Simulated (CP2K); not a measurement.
# CH6OSSi (SMILES CS[SiH2]O) at MNDOD

Aim: the vertical ionisation energy of CH6OSSi at MNDOD, from 2 runs. 

The results are computed with CP2K 2026.2.

4 further runs of the same task are left out: 1 that didn't finish, 3 set aside as unsound or not needed.

### Step 1. The molecule

CH6OSSi: 10 atoms, total charge 0, spin state singlet. As SMILES, `CS[SiH2]O`. The coordinates come from a GFN2-xTB relaxation. This is one conformer, not always the lowest.

Bond lengths: C1–S2 1.822 Å, S2–Si3 2.152 Å, Si3–O4 1.621 Å, C1–H5 1.086 Å, C1–H6 1.086 Å, C1–H7 1.085 Å, Si3–H8 1.450 Å, Si3–H9 1.450 Å, O4–H10 0.954 Å. Some angles: C1–S2–Si3 99.7°, S2–Si3–O4 110.6°, S2–C1–H5 109.9°, S2–C1–H6 109.4°, S2–C1–H7 107.0°, S2–Si3–H8 103.3°, S2–Si3–H9 110.0°, O4–Si3–H8 113.8°, O4–Si3–H9 101.3°, Si3–O4–H10 123.1°.

### Step 2. Energy and gradient at MNDOD

Input file calc.inp:

```
&FORCE_EVAL
 METHOD Quickstep
 &DFT
  CHARGE 0
  MULTIPLICITY 1
  # Quickstep
  &QS
   METHOD MNDOD
   EPS_DEFAULT 1.0E-10
   &SE
    &COULOMB
     CUTOFF [angstrom] 50
     RC_RANGE [angstrom] 0
    &END COULOMB
    &EXCHANGE
     CUTOFF [angstrom] 50
     RC_RANGE [angstrom] 0
    &END EXCHANGE
   &END SE
  &END QS
  # cluster boundary conditions
  &POISSON
   PERIODIC NONE
   POISSON_SOLVER ANALYTIC
  &END POISSON
  &SCF
   SCF_GUESS ATOMIC
   EPS_SCF 1.0E-06
   MAX_SCF 100
   ADDED_MOS 2
   &DIAGONALIZATION
    ALGORITHM STANDARD
   &END DIAGONALIZATION
   &MIXING
    METHOD DIRECT_P_MIXING
    ALPHA 0.4
   &END MIXING
  &END SCF
  # extra output
  &PRINT
   &MOMENTS
    PERIODIC F
    REFERENCE COM
    MAX_MOMENT 1
   &END MOMENTS
   &MO ON
    ENERGIES T
    OCCUPATION_NUMBERS T
    NDIGITS 6
    &EACH
     QS_SCF 0
    &END EACH
    ADD_LAST NUMERIC
   &END MO
   &HIRSHFELD OFF
   &END HIRSHFELD
  &END PRINT
 &END DFT
 &SUBSYS
  # vacuum box
  &CELL
   ABC [angstrom] 14.4 12.3 13.8
   PERIODIC NONE
  &END CELL
  &COORD
   C      5.709615     6.560525     5.731845
   S      6.188915     5.141635     6.769685
   Si     7.763555     6.051025     7.920385
   O      8.937335     6.599715     6.946075
   H      6.585325     6.970925     5.238805
   H      5.235385     7.315765     6.351195
   H      5.005835     6.190445     4.993975
   H      8.188545     4.984235     8.806025
   H      7.290975     7.283715     8.519145
   H      9.394165     6.045365     6.317925
  &END COORD
 &END SUBSYS
 # extra output
 &PRINT
  &FORCES ON
  &END FORCES
 &END PRINT
&END FORCE_EVAL
&GLOBAL
 PROJECT_NAME calc
 RUN_TYPE ENERGY_FORCE
 PRINT_LEVEL MEDIUM
&END GLOBAL
```

The run is started by

```
$ OMP_NUM_THREADS=1 cp2k.psmp -i calc.inp > calc.out 2>&1
```

Output:

```text
CP2K| version string:                                       CP2K version 2026.2
[...]
 GLOBAL| Method name                                                        CP2K
[...]
 GLOBAL| Run type                                                   ENERGY_FORCE
[...]
                             - Atoms:                                         10
[...]
                             - Spherical basis functions:                     32
[...]
 Number of electrons:                                                         26
[...]
     1 P_Mix/Diag. 0.40E+00    0.0     0.70446260       -23.5006407294 -2.35E+01
[...]
    18 DIIS/Diag.  0.14E-06    0.0     0.00000032       -29.8371108650 -1.68E-12
  *** SCF run converged in    18 steps ***
  Core-core repulsion energy [eV]:                           1573.89538307388329
  Core Hamiltonian energy [eV]:                             -1303.35256111275521
  Two-electron integral energy [eV]:                        -2164.90379775718793
  Electronic energy [eV]:                                   -2385.80445999134872
  Total energy [eV]:                                         -811.90907691746565
  Atomic reference energy [eV]:                               808.42625927601125
  Heat of formation [kcal/mol]:                               -80.31568917393933
[...]
 SE_DIPOLE| Moment [Debye]         -1.05550841      -0.75813613       1.63849637
 SE_DIPOLE| Derivative [a.u.]       0.00000000       0.00000000       0.00000000
 ENERGY| Total FORCE_EVAL ( QS ) energy [hartree]            -29.837110864975408
 FORCES| Atomic forces [hartree/bohr]
 FORCES|   Atom     x               y               z               |f|
 FORCES|      1  2.28410075E-03 -2.33459820E-02  1.32565911E-02   2.69441867E-02
 FORCES|      2  8.82219873E-03  1.12487564E-02  8.72341825E-03   1.67470516E-02
 FORCES|      3 -6.40053989E-02 -2.83543669E-02  4.38304800E-02   8.25940202E-02
 FORCES|      4  6.10213403E-02  1.19486210E-02 -4.98021796E-02   7.96657430E-02
 FORCES|      5  1.40681638E-02  1.02341420E-02 -1.27598851E-02   2.15746509E-02
 FORCES|      6 -1.01780839E-02  1.64228943E-02  9.27040741E-03   2.14300094E-02
 FORCES|      7 -1.37098845E-02 -4.80692412E-03 -1.52528434E-02   2.10645837E-02
 FORCES|      8 -4.03196862E-03  1.25517765E-02 -1.86489002E-03   1.33147167E-02
 FORCES|      9  3.23064168E-04 -1.41649934E-02  4.38537833E-03   1.48318223E-02
 FORCES|     10  5.40646819E-03  8.26607611E-03  2.13523128E-04   9.87944860E-03
 FORCES| Sum     2.49800181E-16  7.63278329E-17 -1.52655666E-16
 FORCES| Total atomic force                                       3.02538957E-16
[...]
```

Run time: 0.22 s. Hardware: 1 thread of Arm Neoverse V2, shared host.

### Step 3. The doublet cation at the same level

Input file mol.inp:

```
&FORCE_EVAL
  METHOD QS
  &DFT
    CHARGE 1
    MULTIPLICITY 2
    LSD T
    &QS
      METHOD MNDOD
      EPS_DEFAULT 1.0E-10
      &SE
        &COULOMB
          CUTOFF [angstrom] 50
          RC_RANGE [angstrom] 0
        &END COULOMB
        &EXCHANGE
          CUTOFF [angstrom] 50
          RC_RANGE [angstrom] 0
        &END EXCHANGE
      &END SE
    &END QS
    &POISSON
      PERIODIC NONE
      POISSON_SOLVER ANALYTIC
    &END POISSON
    &SCF
      SCF_GUESS ATOMIC
      EPS_SCF 1.0E-06
      MAX_SCF 80
      ADDED_MOS 8
      &DIAGONALIZATION
        ALGORITHM STANDARD
      &END DIAGONALIZATION
      &MIXING
        METHOD DIRECT_P_MIXING
        ALPHA 0.4
      &END MIXING
    &END SCF
    &PRINT
      &MOMENTS
        PERIODIC F
        REFERENCE COM
        MAX_MOMENT 1
      &END MOMENTS
      &MO ON
        ENERGIES T
        OCCUPATION_NUMBERS T
        NDIGITS 6
        &EACH
          QS_SCF 0
        &END EACH
        ADD_LAST NUMERIC
      &END MO
      &HIRSHFELD OFF
      &END HIRSHFELD
    &END PRINT
  &END DFT
  &SUBSYS
    &CELL
      ABC [angstrom] 14.4 12.3 13.8
      PERIODIC NONE
    &END CELL
    &COORD
      C      5.709615     6.560525     5.731845
      S      6.188915     5.141635     6.769685
      Si     7.763555     6.051025     7.920385
      O      8.937335     6.599715     6.946075
      H      6.585325     6.970925     5.238805
      H      5.235385     7.315765     6.351195
      H      5.005835     6.190445     4.993975
      H      8.188545     4.984235     8.806025
      H      7.290975     7.283715     8.519145
      H      9.394165     6.045365     6.317925
    &END COORD
  &END SUBSYS
  &PRINT
    &FORCES ON
    &END FORCES
  &END PRINT
&END FORCE_EVAL

&GLOBAL
  PROJECT_NAME mol
  RUN_TYPE ENERGY_FORCE
  PRINT_LEVEL MEDIUM
&END GLOBAL
```

The run is started by

```
$ OMP_NUM_THREADS=1 cp2k.psmp mol.inp > mol.out
```

Output:

```text
CP2K| version string:                                       CP2K version 2026.2
[...]
 GLOBAL| Method name                                                        CP2K
[...]
 GLOBAL| Run type                                                   ENERGY_FORCE
[...]
                             - Atoms:                                         10
[...]
                             - Spherical basis functions:                     32
[...]
 Number of electrons:                                                         13
[...]
     1 P_Mix/Diag. 0.40E+00    0.0     0.35639695       -23.3561196036 -2.34E+01
[...]
    21 DIIS/Diag.  0.52E-06    0.0     0.00000031       -29.4881949542 -2.52E-11
  *** SCF run converged in    21 steps ***
  Core-core repulsion energy [eV]:                           1573.89538307388329
  Core Hamiltonian energy [eV]:                             -1264.56262815433388
  Two-electron integral energy [eV]:                        -2223.49469410909933
  Electronic energy [eV]:                                   -2376.30997520888377
  Total energy [eV]:                                         -802.41459213500036
  Atomic reference energy [eV]:                               808.42625927601125
  Heat of formation [kcal/mol]:                               138.63234863855135
[...]
 SE_DIPOLE| Moment [Debye]          2.24223319       1.45224881       2.39124214
 SE_DIPOLE| Derivative [a.u.]       0.00000000       0.00000000       0.00000000
 ENERGY| Total FORCE_EVAL ( QS ) energy [hartree]            -29.488194954173167
 FORCES| Atomic forces [hartree/bohr]
 FORCES|   Atom     x               y               z               |f|
 FORCES|      1  1.97912249E-03 -3.16672841E-02  1.59852218E-02   3.55283144E-02
 FORCES|      2 -2.28421031E-02 -5.01833307E-05 -1.72176053E-02   2.86043725E-02
 FORCES|      3 -5.69059781E-03  3.59388574E-03  7.61792188E-02   7.64759589E-02
 FORCES|      4  4.09670971E-02  3.16955817E-03 -4.76869443E-02   6.29475480E-02
 FORCES|      5  1.66526528E-02  1.12059365E-02 -1.31196540E-02   2.39793490E-02
 FORCES|      6 -1.11821044E-02  1.86584293E-02  1.15904924E-02   2.46478388E-02
 FORCES|      7 -1.56964438E-02 -4.38050187E-03 -1.75494946E-02   2.39489437E-02
 FORCES|      8 -9.92949496E-03  8.49920698E-03 -6.35041221E-03   1.45313153E-02
 FORCES|      9 -7.20628780E-03 -1.68534485E-02  7.91311309E-05   1.83296365E-02
 FORCES|     10  1.29481596E-02  7.82440117E-03 -1.90995372E-03   1.52487381E-02
 FORCES| Sum     8.04911693E-16 -8.53483950E-16  1.66533454E-16
 FORCES| Total atomic force                                       1.18492661E-15
[...]
```

It took 0.24 s on 1 thread of Arm Neoverse V2, shared host.

### Step 4. Outcome

Level: MNDOD.

```
                                                  quantity           value
                             singlet CH6OSSi: total energy    -29.83711 Eh
                            singlet CH6OSSi: dipole moment          2.09 D
                              singlet CH6OSSi: HOMO energy        -9.84 eV
                              singlet CH6OSSi: LUMO energy         1.23 eV
                            singlet CH6OSSi: HOMO–LUMO gap        11.07 eV
singlet CH6OSSi: heat of formation at this unrelaxed shape  -80.3 kcal/mol
                 singlet CH6OSSi: largest force on an atom      4.247 eV/Å
                              doublet cation: total energy    -29.48819 Eh
        doublet cation: HOMO energy (highest over α and β)       -16.40 eV
         doublet cation: LUMO energy (lowest over α and β)        -9.14 eV
 doublet cation: heat of formation at this unrelaxed shape  138.6 kcal/mol
                  doublet cation: largest force on an atom      3.933 eV/Å
        vertical ionisation energy (to the doublet cation)        9.494 eV
```

**Reading.** The vertical ionisation energy comes to 9.49 eV (916 kJ/mol). The largest force (singlet CH6OSSi) is 4.25 eV/Å: the shape isn't a stationary point for this species at this level.
